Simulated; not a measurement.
# C2H2BO: the cost of one run

All numbers below are computed with an electronic-structure code (RHF/def2-SVP).

## Step 1: The starting structure

Bond lengths: C1–C2 1.211 Å, C2–B3 1.456 Å, B3–O4 1.206 Å, C1–H5 1.060 Å, O4–H6 0.959 Å. Angles: C1–C2–B3 171.9°, C2–C1–H5 179.4°, C2–B3–O4 175.1°, B3–O4–H6 178.9°.

Structure file:

```xyz
6

C     0.9982    1.1966   -1.1082
C     0.2495    0.4712   -0.4925
B    -0.4888   -0.4399    0.3696
O    -1.0110   -1.2152    1.1320
H     1.6623    1.8255   -1.6433
H    -1.4102   -1.8382    1.7425
```

## Step 2: Preparing the start

input.yaml reads:

```yaml
crystal:
  periodic: [false, false, false]
  atoms:
    - { symbol: C, position_ang: [0.99821, 1.19655, -1.10816] }
    - { symbol: C, position_ang: [0.24949, 0.47123, -0.49254] }
    - { symbol: B, position_ang: [-0.48884, -0.43991, 0.36956] }
    - { symbol: O, position_ang: [-1.01099, -1.21521, 1.13196] }
    - { symbol: H, position_ang: [1.66231, 1.82553, -1.6433] }
    - { symbol: H, position_ang: [-1.41018, -1.83817, 1.74249] }
total_charge: 1
basis:
  gaussian: { orbitals: def2-SVP }
hamiltonian:
  xc: hf
relax:
  f_tol: 0.02
  max_steps: 40
scf:
  lower_state_search: "off"
```

The run is started by

```bash
> dft run input.yaml --threads 1 --pin off --max-ram 2048MiB --backend cpu --events-out ev --progress --plain --runs-dir out
```

What time and memory should one allow on 1 thread of Arm Neoverse V2, shared host?

About 3.2 s, with a peak of 0.12 GiB.
